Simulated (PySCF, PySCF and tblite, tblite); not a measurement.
# C₁₄H₁₁FOS₂: conformers and averaged spectra

Which conformers does C₁₄H₁₁FOS₂ (`Cc1ccc(-c2ccc(-c3cc(F)c(C)s3)o2)s1`) populate, and what do their averaged NMR parameters look like?

Programs: PySCF 2.14.0 with density-fitted response routines of our own, and tblite 0.8.0. All values are computed, except where a source is named. Atoms count from 0 throughout.

## Step 1: The starting structure

29 atoms, charge 0, multiplicity 1; geometry from: MMFF94s geometry.

Bonds of the start (Å): C0–C1 1.50, C0–H18 1.09, C0–H19 1.09, C0–H20 1.10, C10–C11 1.41, C10–H25 1.08, C11–C13 1.37, C11–F12 1.34, C13–C14 1.49, C13–S15 1.71, C14–H26 1.09, C14–H27 1.09, C14–H28 1.10, C1–C2 1.38, C1–S17 1.70, C2–C3 1.44, C2–H21 1.07, C3–C4 1.37, C3–H22 1.08, C4–C5 1.44, C4–S17 1.71, C5–C6 1.39, C5–O16 1.36, C6–C7 1.41 and more.

## Step 2: GFN2-xTB relaxation, conformer 1

The job: settings as JSON, then the geometry in Å.

```
{"job": {"xc": "GFN2-xTB", "basis": "xTB", "kind": "relax"}, "charge": 0, "multiplicity": 1}
C      6.377000     0.171300     0.139400
C      4.891500    -0.050400     0.126300
C      4.222500    -1.255300     0.108400
C      2.799500    -1.055500     0.103400
C      2.439700     0.268900     0.155300
C      1.093000     0.787600     0.160800
C      0.647500     2.098900     0.195100
C     -0.762700     2.057600     0.203800
C     -1.134300     0.717200     0.165600
C     -2.451500     0.119400     0.154600
C     -2.724400    -1.235500     0.112800
C     -4.114900    -1.489500     0.111300
F     -4.630000    -2.722600     0.087400
C     -4.878100    -0.353500     0.138100
C     -6.367000    -0.221600     0.147900
S     -3.897100     1.046300     0.189000
O      0.004200    -0.035000     0.146100
S      3.824300     1.272900     0.172900
H      6.672700     0.761200    -0.728500
H      6.917200    -0.774500     0.120400
H      6.672300     0.717200     1.048300
H      4.698100    -2.217200     0.080100
H      2.084100    -1.862800     0.104100
H      1.258300     2.975700     0.220900
H     -1.437300     2.906100     0.226300
H     -1.968500    -2.002900     0.099000
H     -6.708800     0.334800    -0.727500
H     -6.708700     0.284600     1.053300
H     -6.838300    -1.215400     0.118700
```

Launch:

```sh
OMP_NUM_THREADS=1 python ens_run.py task.json out
```

This one command runs the whole study; its stages follow in the order run.

The program printed:

```text
step      E/eV     max force
  0   -1384.14005    1.479
  1   -1384.24684    0.576
  2   -1384.26607    0.274
  3   -1384.27396    0.229
  4   -1384.28251    0.170
  5   -1384.28756    0.127
  6   -1384.29156    0.142
  7   -1384.29495    0.166
  8   -1384.29784    0.155
  9   -1384.29995    0.119
 10   -1384.30157    0.097
 11   -1384.30292    0.086
 12   -1384.30405    0.066
 13   -1384.30481    0.044
 14   -1384.30525    0.046
 15   -1384.30553    0.034
 16   -1384.30553    0.034
 17   -1384.30564    0.026
 18   -1384.30580    0.021
 19   -1384.30586    0.023
 20   -1384.30595    0.017
 21   -1384.30600    0.014
 22   -1384.30605    0.013
 23   -1384.30608    0.014
 24   -1384.30611    0.016
 25   -1384.30614    0.014
 26   -1384.30617    0.012
 27   -1384.30620    0.012
 28   -1384.30623    0.011
 29   -1384.30626    0.013
 30   -1384.30630    0.019
 31   -1384.30634    0.015
 32   -1384.30635    0.006
 33   -1384.30636    0.005
 34   -1384.30637    0.004
 35   -1384.30637    0.006
 36   -1384.30638    0.005
 37   -1384.30639    0.007
 38   -1384.30640    0.007
 39   -1384.30641    0.007
 40   -1384.30643    0.008
 41   -1384.30644    0.010
 42   -1384.30646    0.012
 43   -1384.30648    0.013
 44   -1384.30650    0.011
 45   -1384.30653    0.012
 46   -1384.30656    0.011
 47   -1384.30658    0.009
 48   -1384.30660    0.012
 49   -1384.30663    0.015
 50   -1384.30668    0.014
 51   -1384.30672    0.014
 52   -1384.30676    0.012
 53   -1384.30680    0.011
 54   -1384.30683    0.012
 55   -1384.30686    0.012
 56   -1384.30690    0.012
 57   -1384.30693    0.011
 58   -1384.30696    0.009
 59   -1384.30697    0.006
 60   -1384.30698    0.005
 61   -1384.30699    0.005
 62   -1384.30699    0.005
 63   -1384.30700    0.006
 64   -1384.30700    0.006
 65   -1384.30701    0.004
 66   -1384.30701    0.003
```

The energy fell by 0.167 eV, and the atoms moved 0.05 Å (root mean square).

## Step 3: GFN2-xTB relaxation, conformer 2

The job: settings as JSON, then the geometry in Å.

```
{"job": {"xc": "GFN2-xTB", "basis": "xTB", "kind": "relax"}, "charge": 0, "multiplicity": 1}
C      6.231500    -1.046100    -0.227300
C      4.731900    -0.947600    -0.187600
C      3.820700    -1.976300    -0.225100
C      2.472500    -1.479700    -0.162900
C      2.409600    -0.112700    -0.041800
C      1.206400     0.678300     0.041200
C      1.052000     2.052300     0.147500
C     -0.334200     2.311400     0.214000
C     -0.982100     1.082500     0.137300
C     -2.403600     0.806600     0.159400
C     -3.442300     1.711300     0.250600
C     -4.700800     1.064300     0.240800
F     -5.861000     1.737400     0.332000
C     -4.617900    -0.298200     0.131800
C     -5.727200    -1.285500     0.092600
S     -2.992100    -0.803000     0.062800
O     -0.033300     0.108900     0.039000
S      3.978300     0.570200    -0.041800
H      6.617200    -0.492900    -1.082800
H      6.553300    -2.083600    -0.307700
H      6.664300    -0.622800     0.688800
H      4.075100    -3.017100    -0.313200
H      1.599100    -2.111500    -0.164500
H      1.838900     2.775200     0.183200
H     -0.811400     3.279600     0.299100
H     -3.322500     2.783100     0.335100
H     -6.699100    -0.799300     0.155500
H     -5.647600    -1.994700     0.931500
H     -5.695400    -1.861900    -0.846500
```

The program printed:

```text
step      E/eV     max force
  0   -1384.11939    1.399
  1   -1384.21874    0.502
  2   -1384.23691    0.232
  3   -1384.24515    0.223
  4   -1384.25481    0.181
  5   -1384.26104    0.139
  6   -1384.26633    0.165
  7   -1384.27102    0.181
  8   -1384.27521    0.184
  9   -1384.27843    0.145
 10   -1384.28086    0.113
 11   -1384.28275    0.096
 12   -1384.28421    0.077
 13   -1384.28523    0.060
 14   -1384.28592    0.060
 15   -1384.28645    0.050
 16   -1384.28684    0.040
 17   -1384.28684    0.040
 18   -1384.28699    0.030
 19   -1384.28720    0.031
 20   -1384.28728    0.028
 21   -1384.28748    0.029
 22   -1384.28760    0.026
 23   -1384.28772    0.028
 24   -1384.28784    0.026
 25   -1384.28796    0.026
 26   -1384.28806    0.023
 27   -1384.28816    0.019
 28   -1384.28827    0.026
 29   -1384.28838    0.026
 30   -1384.28846    0.021
 31   -1384.28853    0.017
 32   -1384.28860    0.016
 33   -1384.28867    0.018
 34   -1384.28875    0.018
 35   -1384.28882    0.015
 36   -1384.28889    0.018
 37   -1384.28896    0.018
 38   -1384.28905    0.020
 39   -1384.28916    0.022
 40   -1384.28931    0.023
 41   -1384.28950    0.033
 42   -1384.28973    0.038
 43   -1384.28997    0.033
 44   -1384.29022    0.030
 45   -1384.29047    0.033
 46   -1384.29072    0.034
 47   -1384.29095    0.035
 48   -1384.29115    0.027
 49   -1384.29136    0.028
 50   -1384.29159    0.032
 51   -1384.29185    0.030
 52   -1384.29207    0.030
 53   -1384.29220    0.021
 54   -1384.29226    0.015
 55   -1384.29230    0.016
 56   -1384.29235    0.015
 57   -1384.29240    0.014
 58   -1384.29245    0.013
 59   -1384.29252    0.014
 60   -1384.29259    0.019
 61   -1384.29265    0.016
 62   -1384.29271    0.015
 63   -1384.29275    0.013
 64   -1384.29279    0.014
 65   -1384.29285    0.016
 66   -1384.29291    0.019
 67   -1384.29298    0.018
 68   -1384.29304    0.017
 69   -1384.29311    0.014
 70   -1384.29316    0.013
 71   -1384.29321    0.015
 72   -1384.29325    0.015
 73   -1384.29329    0.015
 74   -1384.29332    0.011
 75   -1384.29334    0.008
 76   -1384.29336    0.006
 77   -1384.29336    0.005
 78   -1384.29337    0.005
 79   -1384.29338    0.005
 80   -1384.29338    0.004
 81   -1384.29339    0.004
 82   -1384.29339    0.004
```

The energy fell by 0.174 eV, and the atoms moved 0.12 Å (root mean square).

## Step 4: GFN2-xTB relaxation, conformer 3

The job: settings as JSON, then the geometry in Å.

```
{"job": {"xc": "GFN2-xTB", "basis": "xTB", "kind": "relax"}, "charge": 0, "multiplicity": 1}
C      5.644900     1.519000    -0.644400
C      4.598300     0.566400    -0.173000
C      4.790800    -0.635300     0.505600
C      3.541400    -1.266100     0.789200
C      2.449500    -0.555400     0.357600
C      1.052300    -0.895600     0.470300
C      0.484100    -2.005900     1.055800
C     -0.914500    -1.875800     0.927200
C     -1.155700    -0.694900     0.258300
C     -2.407100    -0.082800    -0.132500
C     -2.545600     1.118400    -0.806900
C     -3.903400     1.429700    -1.039300
F     -4.294800     2.549900    -1.663500
C     -4.773300     0.492200    -0.567200
C     -6.265800     0.492900    -0.627200
S     -3.934800    -0.793000     0.196100
O      0.049100    -0.099700    -0.007200
S      2.944800     0.888300    -0.423600
H      5.577200     1.647500    -1.724100
H      6.648300     1.168000    -0.394400
H      5.501600     2.508200    -0.168600
H      5.752700    -1.027500     0.768600
H      3.473400    -2.213400     1.328700
H      1.006400    -2.830700     1.532100
H     -1.667800    -2.573700     1.275500
H     -1.717800     1.739000    -1.101800
H     -6.620800    -0.387100    -1.179300
H     -6.639600     1.378500    -1.134800
H     -6.693800     0.466700     0.374900
```

The program printed:

```text
step      E/eV     max force
  0   -1384.11750    1.717
  1   -1384.20933    0.701
  2   -1384.23155    0.294
  3   -1384.24147    0.293
  4   -1384.25194    0.299
  5   -1384.25853    0.169
  6   -1384.26416    0.187
  7   -1384.26897    0.175
  8   -1384.27300    0.165
  9   -1384.27588    0.132
 10   -1384.27800    0.096
 11   -1384.27973    0.085
 12   -1384.28124    0.088
 13   -1384.28242    0.071
 14   -1384.28323    0.068
 15   -1384.28377    0.053
 16   -1384.28412    0.036
 17   -1384.28412    0.036
 18   -1384.28425    0.027
 19   -1384.28442    0.020
 20   -1384.28449    0.019
 21   -1384.28464    0.019
 22   -1384.28470    0.022
 23   -1384.28478    0.026
 24   -1384.28486    0.024
 25   -1384.28493    0.024
 26   -1384.28500    0.022
 27   -1384.28508    0.019
 28   -1384.28518    0.021
 29   -1384.28529    0.019
 30   -1384.28538    0.019
 31   -1384.28547    0.022
 32   -1384.28557    0.022
 33   -1384.28566    0.025
 34   -1384.28574    0.024
 35   -1384.28580    0.020
 36   -1384.28585    0.015
 37   -1384.28592    0.016
 38   -1384.28600    0.019
 39   -1384.28610    0.021
 40   -1384.28622    0.024
 41   -1384.28638    0.026
 42   -1384.28656    0.032
 43   -1384.28679    0.033
 44   -1384.28705    0.031
 45   -1384.28733    0.029
 46   -1384.28758    0.026
 47   -1384.28777    0.029
 48   -1384.28790    0.027
 49   -1384.28800    0.021
 50   -1384.28811    0.024
 51   -1384.28822    0.028
 52   -1384.28833    0.027
 53   -1384.28841    0.019
 54   -1384.28845    0.011
 55   -1384.28849    0.015
 56   -1384.28852    0.017
 57   -1384.28857    0.017
 58   -1384.28864    0.020
 59   -1384.28872    0.021
 60   -1384.28880    0.026
 61   -1384.28888    0.024
 62   -1384.28896    0.023
 63   -1384.28905    0.026
 64   -1384.28916    0.031
 65   -1384.28927    0.025
 66   -1384.28936    0.021
 67   -1384.28940    0.017
 68   -1384.28943    0.013
 69   -1384.28945    0.012
 70   -1384.28948    0.010
 71   -1384.28951    0.010
 72   -1384.28953    0.008
 73   -1384.28954    0.008
 74   -1384.28956    0.009
 75   -1384.28958    0.010
 76   -1384.28959    0.010
 77   -1384.28961    0.008
 78   -1384.28962    0.007
 79   -1384.28963    0.005
 80   -1384.28963    0.004
```

Relaxing gained 0.172 eV and moved the atoms by 0.11 Å on average (rms).

## Step 5: GFN2-xTB relaxation, conformer 4

The job: settings as JSON, then the geometry in Å.

```
{"job": {"xc": "GFN2-xTB", "basis": "xTB", "kind": "relax"}, "charge": 0, "multiplicity": 1}
C      5.158900     2.554000     0.389900
C      4.351200     1.323100     0.145900
C      4.817500     0.041400    -0.110700
C      3.736100    -0.875000    -0.288200
C      2.494400    -0.294800    -0.124600
C      1.198100    -0.920200    -0.234000
C      0.897200    -2.240100    -0.498400
C     -0.509100    -2.352800    -0.482600
C     -1.022100    -1.103300    -0.217900
C     -2.406000    -0.689600    -0.100400
C     -3.536700    -1.472100    -0.241000
C     -4.718800    -0.717900    -0.057500
F     -5.944900    -1.252100    -0.132000
C     -4.489200     0.611100     0.203900
C     -5.484600     1.704200     0.451400
S     -2.817600     0.946400     0.249800
O      0.027100    -0.233700    -0.063000
S      2.646700     1.375300     0.206000
H      4.909200     3.323700    -0.350200
H      6.229000     2.352700     0.331300
H      4.944900     2.971500     1.390900
H      5.856500    -0.211600    -0.188700
H      3.888800    -1.925200    -0.484500
H      1.600800    -3.044700    -0.673100
H     -1.089000    -3.252000    -0.654300
H     -3.533200    -2.531100    -0.449800
H     -5.340200     2.137300     1.443900
H     -6.506400     1.314000     0.397700
H     -5.378700     2.489500    -0.300300
```

The program printed:

```text
step      E/eV     max force
  0   -1384.09470    1.542
  1   -1384.17108    0.595
  2   -1384.19067    0.277
  3   -1384.20039    0.284
  4   -1384.21127    0.291
  5   -1384.22020    0.202
  6   -1384.22834    0.221
  7   -1384.23505    0.190
  8   -1384.24057    0.188
  9   -1384.24490    0.162
 10   -1384.24831    0.127
 11   -1384.25100    0.123
 12   -1384.25305    0.083
 13   -1384.25443    0.071
 14   -1384.25529    0.058
 15   -1384.25588    0.054
 16   -1384.25633    0.039
 17   -1384.25633    0.039
 18   -1384.25652    0.038
 19   -1384.25674    0.035
 20   -1384.25682    0.031
 21   -1384.25702    0.026
 22   -1384.25713    0.027
 23   -1384.25726    0.024
 24   -1384.25739    0.025
 25   -1384.25751    0.023
 26   -1384.25760    0.021
 27   -1384.25771    0.024
 28   -1384.25787    0.028
 29   -1384.25806    0.033
 30   -1384.25826    0.028
 31   -1384.25848    0.034
 32   -1384.25873    0.036
 33   -1384.25903    0.038
 34   -1384.25935    0.043
 35   -1384.25965    0.044
 36   -1384.25991    0.042
 37   -1384.26020    0.035
 38   -1384.26056    0.049
 39   -1384.26099    0.049
 40   -1384.26146    0.041
 41   -1384.26197    0.043
 42   -1384.26248    0.055
 43   -1384.26303    0.056
 44   -1384.26364    0.044
 45   -1384.26436    0.054
 46   -1384.26516    0.053
 47   -1384.26592    0.052
 48   -1384.26650    0.055
 49   -1384.26695    0.037
 50   -1384.26737    0.047
 51   -1384.26779    0.043
 52   -1384.26812    0.037
 53   -1384.26830    0.027
 54   -1384.26838    0.018
 55   -1384.26841    0.015
 56   -1384.26843    0.010
 57   -1384.26845    0.009
 58   -1384.26846    0.008
 59   -1384.26847    0.007
 60   -1384.26848    0.006
 61   -1384.26849    0.005
 62   -1384.26849    0.005
 63   -1384.26850    0.006
 64   -1384.26850    0.008
 65   -1384.26851    0.006
 66   -1384.26852    0.004
```

The energy fell by 0.174 eV, and the atoms moved 0.17 Å (root mean square).

## Step 6: Shieldings, conformer 1: PBE0/6-31G*

The job: settings as JSON, then the geometry in Å.

```
{"job": {"xc": "PBE0", "basis": "6-31G*", "kind": "nmr", "pop": true}, "charge": 0, "multiplicity": 1}
C      6.327365     0.138269     0.140162
C      4.854747    -0.060668     0.139077
C      4.157724    -1.230016     0.108496
C      2.761374    -1.054830     0.116046
C      2.389024     0.262834     0.152815
C      1.071552     0.814041     0.168314
C      0.643625     2.123891     0.202013
C     -0.758580     2.082732     0.199791
C     -1.108618     0.750576     0.165072
C     -2.389111     0.119963     0.149215
C     -2.673021    -1.219180     0.116567
C     -4.060037    -1.455122     0.113359
F     -4.575501    -2.698754     0.083363
C     -4.847291    -0.341772     0.142428
C     -6.330914    -0.263029     0.148362
S     -3.844950     1.073669     0.175250
O      0.005796    -0.019990     0.145990
S      3.781811     1.304430     0.178980
H      6.637400     0.722112    -0.726146
H      6.831850    -0.824542     0.113687
H      6.642334     0.677220     1.033349
H      4.633362    -2.194464     0.080233
H      2.049198    -1.859411     0.095173
H      1.270844     2.991571     0.225229
H     -1.436514     2.911522     0.220532
H     -1.929284    -1.992867     0.095991
H     -6.690944     0.292652    -0.716997
H     -6.686244     0.244804     1.044564
H     -6.746903    -1.267691     0.122355
```

The program printed:

```text
coarse grid: 27448 points
cycle   1  E = -1510.4635989424  dE =  3.850e+00  |g| = 7.094e-01  |ddm| = 6.070e+00
cycle   2  E = -1510.4031902021  dE =  6.041e-02  |g| = 9.051e-01  |ddm| = 1.486e+00
cycle   3  E = -1510.5700989875  dE = -1.669e-01  |g| = 1.493e-01  |ddm| = 9.620e-01
cycle   4  E = -1510.5750225317  dE = -4.924e-03  |g| = 6.300e-02  |ddm| = 2.397e-01
cycle   5  E = -1510.5760039217  dE = -9.814e-04  |g| = 2.066e-02  |ddm| = 8.462e-02
cycle   6  E = -1510.5761045961  dE = -1.007e-04  |g| = 6.360e-03  |ddm| = 2.894e-02
cycle   7  E = -1510.5761142542  dE = -9.658e-06  |g| = 1.860e-03  |ddm| = 9.186e-03
final grid: 262312 points
cycle   8  E = -1510.4091343756  dE = -4.605e-05  |g| = 1.564e-02  |ddm| = 6.287e-02
cycle   9  E = -1510.4090683049  dE =  6.607e-05  |g| = 2.263e-02  |ddm| = 4.216e-02
cycle  10  E = -1510.4091971486  dE = -1.288e-04  |g| = 2.495e-03  |ddm| = 2.720e-02
cycle  11  E = -1510.4091987776  dE = -1.629e-06  |g| = 5.475e-04  |ddm| = 3.560e-03
cycle  12  E = -1510.4091988476  dE = -7.001e-08  |g| = 2.317e-04  |ddm| = 8.027e-04
cycle  13  E = -1510.4091988597  dE = -1.209e-08  |g| = 6.756e-05  |ddm| = 3.090e-04
cycle  14  E = -1510.4091988607  dE = -1.087e-09  |g| = 2.466e-05  |ddm| = 9.558e-05
cycle  15  E = -1510.4091988609  dE = -1.551e-10  |g| = 5.891e-06  |ddm| = 3.307e-05
converged SCF energy = -1510.4091988609

GIAO shielding tensors (ppm)
atom      isotropic    diamagn.    paramagn.     s11        s22        s33       span
  0 C      178.503     245.203     -66.700    165.815    171.243    198.449     32.634
  1 C       58.314     267.924    -209.610    -12.594     50.653    136.883    149.478
  2 C       76.405     259.665    -183.260      9.886     72.369    146.959    137.073
  3 C       80.685     263.200    -182.514     20.817     61.980    159.258    138.441
  4 C       63.673     262.316    -198.643      0.314     59.074    131.630    131.316
  5 C       53.188     253.969    -200.781     -6.935     58.534    107.967    114.902
  6 C       90.696     266.944    -176.248     27.503     82.362    162.224    134.721
  7 C       90.356     266.865    -176.509     24.926     81.159    164.982    140.056
  8 C       54.436     253.704    -199.268     -4.127     59.829    107.607    111.734
  9 C       67.640     263.354    -195.714     -0.339     53.932    149.327    149.667
 10 C       90.066     263.054    -172.988     37.432     71.831    160.933    123.501
 11 C       47.481     255.809    -208.327     -4.980     65.404     82.021     87.001
 12 F      326.449     468.358    -141.909    225.824    330.423    423.100    197.277
 13 C       79.142     271.259    -192.117     23.477     69.269    144.679    121.203
 14 C      183.684     243.780     -60.095    168.511    184.830    197.712     29.201
 15 S      393.807    1063.076    -669.269    271.062    429.720    480.638    209.576
 16 O       93.223     412.244    -319.021     -9.148     40.240    248.576    257.724
 17 S      356.857    1063.430    -706.573    226.611    401.575    442.384    215.773
 18 H       29.873      26.225       3.648     24.792     28.768     36.059     11.267
 19 H       29.995      24.691       5.304     24.905     29.333     35.747     10.843
 20 H       29.874      25.942       3.931     24.787     28.775     36.060     11.273
 21 H       25.874      30.459      -4.585     22.606     26.441     28.575      5.969
 22 H       25.412      38.137     -12.725     20.534     26.998     28.703      8.169
 23 H       26.032      32.176      -6.144     21.632     26.654     29.810      8.178
 24 H       25.971      32.107      -6.136     21.690     26.403     29.821      8.131
 25 H       25.700      37.763     -12.064     20.714     27.478     28.907      8.194
 26 H       30.253      25.878       4.375     24.901     28.763     37.096     12.195
 27 H       30.251      25.591       4.660     24.905     28.752     37.096     12.191
 28 H       29.720      24.364       5.356     24.225     29.883     35.052     10.827
```

It took 3.4 min on 1 thread of Arm Neoverse N1, shared host; peak memory 1.6 GiB.

This run: HOMO -5.10 eV, LUMO -1.34 eV; dipole 1.26 D.

[end of part 1 of 3]
